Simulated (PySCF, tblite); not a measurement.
**C₅H₁₀GaN: geometry, infrared bands and NMR shifts**

Aim: predict the infrared bands and NMR shifts of C₅H₁₀GaN (`C[C]1=CC[N](C)[GaH]1`).

Computed with tblite 0.8.0 and PySCF 2.14.0, with density-fitted response routines of our own, on a single molecule in the gas phase. Atoms are numbered from 0 throughout.

### Step 1. Starting geometry

17 atoms, charge 0, multiplicity 1; geometry from: force field or distance geometry start.

Bonds of the start (Å): C0–C1 1.48, C1–C2 1.29, C2–C3 1.46, C3–N4 1.43, N4–C5 1.43, N4–Ga6 2.07, Ga6–C1 2.08, C0–H7 1.12, C0–H8 1.09, C0–H9 1.12, C2–H10 1.12, C3–H11 1.16, C3–H12 1.13, C5–H13 1.12, C5–H14 1.10, C5–H15 1.12, Ga6–H16 1.66.

### Step 2. Relaxing the molecule with GFN2-xTB

The job: settings as JSON, then the geometry in Å.

```
{"job": {"kind": "relax", "xc": "GFN2-xTB", "basis": "xTB"}, "charge": 0, "multiplicity": 1}
C      2.530500     0.119600     0.830200
C      1.155700    -0.187500     0.372400
C      0.494300     0.130400    -0.690900
C     -0.876600    -0.349500    -0.858700
N     -1.722900    -0.291900     0.286700
C     -2.003000     1.014800     0.803100
Ga    -0.281100    -1.255600     1.425800
H      2.904500    -0.787000     1.380100
H      2.640400     0.951600     1.518900
H      3.243600     0.200800    -0.027800
H      0.960600     0.780500    -1.475200
H     -0.815400    -1.475800    -1.109600
H     -1.375600     0.079100    -1.772300
H     -2.214100     0.861000     1.896000
H     -1.234800     1.783700     0.618400
H     -2.995300     1.313100     0.373700
H     -0.417800    -2.875200     1.068600
```

The run is started by

```bash
OMP_NUM_THREADS=1 python probes_run.py task.json out
```

The driver reads the jobs from task.json and runs them one after another.

What it wrote:

```text
step      E/eV     max force
  0    -539.22631    3.011
  1    -539.52369    1.661
  2    -539.60638    0.877
  3    -539.66804    0.737
  4    -539.73461    0.517
  5    -539.75398    0.464
  6    -539.79213    0.337
  7    -539.80965    0.341
  8    -539.83561    0.424
  9    -539.85818    0.427
 10    -539.88281    0.440
 11    -539.90496    0.392
 12    -539.92685    0.370
 13    -539.94508    0.317
 14    -539.96008    0.266
 15    -539.97295    0.236
 16    -539.98426    0.229
 17    -539.99404    0.222
 18    -540.00294    0.220
 19    -540.01194    0.219
 20    -540.02055    0.221
 21    -540.02801    0.242
 22    -540.03514    0.233
 23    -540.04350    0.210
 24    -540.05385    0.253
 25    -540.06598    0.307
 26    -540.07919    0.326
 27    -540.09377    0.348
 28    -540.11098    0.372
 29    -540.12802    0.343
 30    -540.13948    0.234
 31    -540.14525    0.218
 32    -540.15083    0.278
 33    -540.15556    0.212
 34    -540.16176    0.121
 35    -540.16541    0.147
 36    -540.16966    0.123
 37    -540.17298    0.134
 38    -540.17709    0.153
 39    -540.18194    0.176
 40    -540.18740    0.199
 41    -540.19258    0.214
 42    -540.19661    0.161
 43    -540.19934    0.108
 44    -540.20134    0.100
 45    -540.20281    0.075
 46    -540.20399    0.092
 47    -540.20529    0.097
 48    -540.20703    0.105
 49    -540.20933    0.127
 50    -540.21199    0.120
 51    -540.21480    0.155
 52    -540.21776    0.159
 53    -540.22135    0.154
 54    -540.22511    0.163
 55    -540.22869    0.194
 56    -540.23208    0.209
 57    -540.23676    0.178
 58    -540.24277    0.281
 59    -540.25368    0.313
 60    -540.26502    0.308
 61    -540.27241    0.404
 62    -540.28149    0.362
 63    -540.29272    0.231
 64    -540.30985    0.215
 65    -540.33757    0.734
 66    -540.35293    0.289
 67    -540.37214    0.384
 68    -540.38762    0.527
 69    -540.40342    0.407
 70    -540.42606    0.403
 71    -540.46071    0.549
 72    -540.48081    0.477
 73    -540.50018    0.511
 74    -540.51513    0.280
 75    -540.52725    0.246
 76    -540.54199    0.232
 77    -540.55132    0.244
 78    -540.56026    0.293
 79    -540.56937    0.268
 80    -540.57772    0.231
 81    -540.58449    0.243
 82    -540.59001    0.144
 83    -540.59386    0.161
 84    -540.59628    0.107
 85    -540.59823    0.114
 86    -540.59941    0.087
 87    -540.60025    0.057
 88    -540.60082    0.051
 89    -540.60159    0.069
 90    -540.60215    0.044
 91    -540.60240    0.027
 92    -540.60252    0.022
 93    -540.60261    0.023
 94    -540.60270    0.023
 95    -540.60279    0.022
 96    -540.60288    0.022
 97    -540.60298    0.024
 98    -540.60310    0.030
 99    -540.60321    0.031
100    -540.60332    0.030
101    -540.60342    0.024
102    -540.60351    0.020
103    -540.60358    0.017
104    -540.60364    0.022
105    -540.60372    0.023
106    -540.60383    0.029
107    -540.60397    0.028
108    -540.60411    0.020
109    -540.60422    0.023
110    -540.60432    0.024
111    -540.60441    0.021
112    -540.60448    0.016
113    -540.60452    0.013
114    -540.60456    0.012
115    -540.60459    0.014
116    -540.60463    0.012
117    -540.60466    0.011
118    -540.60469    0.012
119    -540.60471    0.014
120    -540.60474    0.013
121    -540.60479    0.015
122    -540.60485    0.018
123    -540.60491    0.019
124    -540.60497    0.017
125    -540.60505    0.019
126    -540.60514    0.022
127    -540.60526    0.027
128    -540.60538    0.029
129    -540.60551    0.023
130    -540.60562    0.021
131    -540.60570    0.025
132    -540.60578    0.029
133    -540.60586    0.030
134    -540.60598    0.020
135    -540.60603    0.020
136    -540.60607    0.017
137    -540.60610    0.014
138    -540.60616    0.018
139    -540.60622    0.020
140    -540.60628    0.020
141    -540.60633    0.015
142    -540.60637    0.012
143    -540.60642    0.011
144    -540.60644    0.008
```

The steps of the relaxation: (not every step is listed)

| step | energy from step 0 (eV) | largest force (eV/Å) |
| --- | --- | --- |
| 0 | 0.0000 | 3.0111 |
| 1 | -0.2974 | 1.6611 |
| 2 | -0.3801 | 0.8769 |
| 3 | -0.4417 | 0.7369 |
| 4 | -0.5083 | 0.5169 |
| 5 | -0.5277 | 0.4643 |
| 6 | -0.5658 | 0.3373 |
| 7 | -0.5833 | 0.3405 |
| 8 | -0.6093 | 0.4242 |
| 21 | -0.8017 | 0.2421 |
| 34 | -0.9354 | 0.1209 |
| 47 | -0.9790 | 0.0967 |
| 60 | -1.0387 | 0.3078 |
| 73 | -1.2739 | 0.5108 |
| 86 | -1.3731 | 0.0873 |
| 99 | -1.3769 | 0.0314 |
| 112 | -1.3782 | 0.0159 |
| 125 | -1.3787 | 0.0191 |
| 138 | -1.3799 | 0.0178 |
| 139 | -1.3799 | 0.0199 |
| 140 | -1.3800 | 0.0199 |
| 141 | -1.3800 | 0.0151 |
| 142 | -1.3801 | 0.0116 |
| 143 | -1.3801 | 0.0106 |
| 144 | -1.3801 | 0.0078 |

Distances of close pairs at the start and the end, largest changes first:

| bond | before (Å) | after (Å) | change (Å) |
| --- | --- | --- | --- |
| N4–Ga6 | 2.075 | 1.830 | -0.245 |
| Ga6–H16 | 1.664 | 1.567 | -0.097 |
| C1–Ga6 | 2.077 | 2.001 | -0.077 |
| C3–H11 | 1.156 | 1.103 | -0.053 |
| C2–C3 | 1.462 | 1.507 | +0.045 |
| C1–C2 | 1.292 | 1.334 | +0.042 |
| C2–H10 | 1.120 | 1.085 | -0.035 |
| C0–H7 | 1.124 | 1.091 | -0.033 |

The final coordinates are the input of the step that follows.

### Step 3. Harmonic vibrations with GFN2-xTB

The job: settings as JSON, then the geometry in Å.

```
{"job": {"kind": "ir", "xc": "GFN2-xTB", "basis": "xTB"}, "charge": 0, "multiplicity": 1}
C      2.912755    -0.515181     0.493370
C      1.438752    -0.258937     0.396780
C      0.834010     0.296228    -0.654614
C     -0.654723     0.524852    -0.692587
N     -1.299264     0.075435     0.526594
C     -2.731690     0.269840     0.541171
Ga    -0.055458    -0.614036     1.678768
H      3.102378    -1.581016     0.631210
H      3.334134     0.008428     1.353372
H      3.425657    -0.181258    -0.409258
H      1.369094     0.616084    -1.543148
H     -1.067710    -0.001784    -1.568775
H     -0.839446     1.598920    -0.858309
H     -3.126119    -0.095775     1.490922
H     -2.994399     1.331566     0.439454
H     -3.220125    -0.280205    -0.274830
H     -0.434841    -1.181129     3.089433
```

What it wrote:

```text
mode    cm-1     km/mol
  1      89.2      0.13
  2     106.5      0.23
  3     174.4     23.20
  4     209.5      0.47
  5     234.8      7.84
  6     249.9      4.93
  7     266.7     12.35
  8     291.2     11.07
  9     293.0     28.21
 10     316.0     35.62
 11     438.9    159.68
 12     475.1      5.68
 13     488.7     22.59
 14     650.7      4.71
 15     802.4     15.03
 16     917.2      2.46
 17     959.1      1.15
 18     997.8      3.26
 19    1022.8      4.07
 20    1069.4     40.20
 21    1106.1      0.12
 22    1110.8     39.67
 23    1171.3      2.46
 24    1174.2     17.51
 25    1182.2     73.57
 26    1256.1     11.82
 27    1313.8     11.29
 28    1391.8      1.34
 29    1411.7      2.21
 30    1467.5      6.67
 31    1468.3      5.58
 32    1474.6      3.45
 33    1475.3      3.98
 34    1500.6      5.37
 35    1609.9    586.68
 36    1648.6     66.24
 37    2795.7     68.78
 38    2842.2     82.19
 39    2861.0     73.58
 40    2891.2    102.10
 41    2972.3     23.54
 42    2975.1     23.45
 43    2987.9     14.56
 44    2994.4     22.39
 45    3002.5    125.15
```

The strongest bands and the atoms that carry them (share of the mass-weighted mode):

| cm⁻¹ | km/mol | atoms |
| --- | --- | --- |
| 439 | 159.7 | H16 83 % |
| 1182 | 73.6 | N4 52 %, C5 18 %, C3 13 % |
| 1610 | 586.7 | H16 89 % |
| 2796 | 68.8 | H11 48 %, H12 44 % |
| 2842 | 82.2 | H12 50 %, H11 46 % |
| 2861 | 73.6 | H15 49 %, H14 43 % |
| 2891 | 102.1 | H14 51 %, H15 45 % |
| 3002 | 125.2 | H10 87 % |

### Step 4. Shielding tensors: PBE0/pcSseg-1

The job, as its differences from that of step 3:

```diff
@@ -1,2 +1,2 @@
-{"job": {"kind": "ir", "xc": "GFN2-xTB", "basis": "xTB"}, "charge": 0, "multiplicity": 1}
+{"job": {"kind": "nmr", "xc": "PBE0", "basis": "pcSseg-1"}, "charge": 0, "multiplicity": 1}
 C      2.912755    -0.515181     0.493370
```

Method: GIAO PBE0/pcSseg-1 NMR shielding, non-relativistic, gas phase.

What it wrote:

```text
coarse grid: 63160 points
cycle   1  E = -2175.2323410501  dE =  2.219e-01  |g| = 1.039e+00  |ddm| = 3.869e+00
cycle   2  E = -2175.0778998458  dE =  1.544e-01  |g| = 1.369e+00  |ddm| = 1.461e+00
cycle   3  E = -2175.3377540668  dE = -2.599e-01  |g| = 2.373e-01  |ddm| = 1.048e+00
cycle   4  E = -2175.3491758884  dE = -1.142e-02  |g| = 8.088e-02  |ddm| = 2.265e-01
cycle   5  E = -2175.3503605673  dE = -1.185e-03  |g| = 1.711e-02  |ddm| = 7.628e-02
cycle   6  E = -2175.3504262987  dE = -6.573e-05  |g| = 6.186e-03  |ddm| = 2.016e-02
cycle   7  E = -2175.3504345274  dE = -8.229e-06  |g| = 1.846e-03  |ddm| = 6.717e-03
final grid: 134048 points
cycle   8  E = -2175.3504672411  dE =  1.652e-06  |g| = 3.169e-03  |ddm| = 5.500e-03
cycle   9  E = -2175.3504611432  dE =  6.098e-06  |g| = 5.818e-03  |ddm| = 8.247e-03
cycle  10  E = -2175.3504698766  dE = -8.733e-06  |g| = 2.754e-04  |ddm| = 5.131e-03
cycle  11  E = -2175.3504698941  dE = -1.755e-08  |g| = 8.146e-05  |ddm| = 3.356e-04
cycle  12  E = -2175.3504698954  dE = -1.239e-09  |g| = 1.209e-05  |ddm| = 6.625e-05
cycle  13  E = -2175.3504698954  dE = -3.456e-11  |g| = 5.004e-06  |ddm| = 1.194e-05
converged SCF energy = -2175.3504698954

GIAO shielding tensors (ppm)
atom      isotropic    diamagn.    paramagn.     s11        s22        s33       span
  0 C      161.100     245.265     -84.165    147.556    149.692    186.052     38.496
  1 C       33.053     265.463    -232.410    -61.013      0.466    159.706    220.719
  2 C       32.549     256.685    -224.136    -85.588     59.089    124.147    209.735
  3 C      119.463     248.453    -128.991    104.213    104.443    149.733     45.520
  4 N      144.695     332.257    -187.562     20.577    200.699    212.808    192.231
  5 C      143.864     240.300     -96.436    117.369    130.373    183.850     66.481
  6 Ga    1353.045    2641.560   -1288.516   1287.793   1291.332   1480.009    192.216
  7 H       29.305      28.100       1.205     24.919     27.934     35.063     10.145
  8 H       29.298      27.896       1.401     24.890     27.957     35.046     10.155
  9 H       29.490      28.844       0.646     25.319     28.242     34.909      9.590
 10 H       24.510      33.536      -9.026     23.203     23.707     26.620      3.416
 11 H       27.883      31.636      -3.752     24.038     26.005     33.607      9.568
 12 H       27.883      31.405      -3.522     24.031     26.008     33.610      9.579
 13 H       27.906      28.017      -0.111     22.754     26.933     34.032     11.278
 14 H       28.498      27.667       0.831     24.115     25.765     35.613     11.497
 15 H       28.497      27.854       0.643     24.109     25.771     35.612     11.502
 16 H       25.641      28.697      -3.056     20.057     20.302     36.564     16.506
```

Wall time 37 s (1 thread of Arm Neoverse V2, shared host); peak memory 0.9 GiB.

Shifts follow as δ = σ(reference) − σ, with reference shieldings (ppm) from runs at the same level and on the same kind of geometry: 1H TMS 31.72, 13C TMS 186.9, 15N NH3 267.7. The references are single molecules in the gas phase, so shifts against H2O, NH3, PH3, H3PO4 or CFCl3 are not on the usual liquid scales and can be off by tens of ppm. Atoms listed in one row are averaged.

| atoms | environment | σ (ppm) | δ (ppm) |
| --- | --- | --- | --- |
| C2 | alkene CH | 32.5 | 154.4 |
| C1 | fully substituted alkene carbon | 33.1 | 153.9 |
| C3 | allylic sp3 CH2 bonded to N | 119.5 | 67.5 |
| C5 | methyl carbon bonded to N | 143.9 | 43.1 |
| C0 | allylic methyl carbon | 161.1 | 25.8 |
| H10 | hydrogen on an alkene CH | 24.51 | 7.21 |
| H16 | hydrogen on a Ga bonded to C, N, in a 5-membered ring | 25.64 | 6.08 |
| H11, H12 | hydrogen on an allylic sp3 CH2 bonded to N | 27.88 | 3.83 |
| H13, H14, H15 | hydrogen on a methyl carbon bonded to N | 28.30 | 3.42 |
| H7, H8, H9 | hydrogen on an allylic methyl carbon | 29.36 | 2.35 |
| N4 | nitrogen bonded to 2 C, Ga, in a 5-membered ring | 144.7 | 123.0 |
| Ga6 | Ga bonded to C, N, H, in a 5-membered ring | 1353 | – |

The run also stored atomic charges by several schemes (e):

| atoms | Mulliken | IAO | Hirshfeld | ESP fit |
| --- | --- | --- | --- | --- |
| C0 | -0.16 | -0.41 | -0.13 | -0.50 |
| C1 | -0.60 | -0.24 | -0.12 | 0.00 |
| C2 | -0.15 | -0.15 | -0.06 | -0.28 |
| C3 | 0.09 | -0.15 | -0.04 | -0.25 |
| N4 | -0.90 | -0.44 | -0.20 | -0.15 |
| C5 | -0.03 | -0.29 | -0.08 | -0.43 |
| Ga6 | 0.84 | 0.58 | 0.40 | 0.47 |

Mayer bond orders: C0–C1 1.07, C1–C2 1.81, C2–C3 1.09, C3–N4 0.96, N4–C5 0.97, N4–Ga6 0.89, Ga6–C1 0.75.

Ring of atoms C1, C2, C3, N4, Ga6: NICS(0) -4.2, NICS(1) -3.9, NICS(1)zz -4.6 ppm (means of both faces).

### Step 5. Summary of results

| quantity | value |
| --- | --- |
| strongest single infrared mode (GFN2-xTB) | 1610 cm⁻¹, 587 km/mol |
| zero-point energy (GFN2-xTB) | 83.1 kcal/mol |
| 13C shifts against TMS (PBE0/pcSseg-1) | 154.4, 153.9, 67.5, 43.1, 25.8 ppm |
| 1H shifts against TMS (PBE0/pcSseg-1, means over atoms taken as alike) | 7.21, 6.08, 3.83, 3.42, 2.35 ppm |
| 15N shifts against NH3 (PBE0/pcSseg-1) | 123.0 ppm |
| shieldings of Ga (PBE0/pcSseg-1) | Ga6 1353.0 ppm |

What this shows: Over 144 steps the energy fell by 1.380 eV; of the close pairs, N4–Ga6 changed most, 2.075 to 1.830 Å. No mode is imaginary among the 45: a minimum at this level. The strongest single mode, at 1610 cm⁻¹, moves mainly H16. GFN2-xTB is a fitted tight-binding method: band positions and strengths are rough. Its intensities can rank the bands wrongly. The most deshielded hydrogen is H10 (hydrogen on an alkene CH), at 7.21 ppm: olefinic region. Spin-orbit coupling is left out, which matters for shieldings and couplings at and beside the heavy atoms.
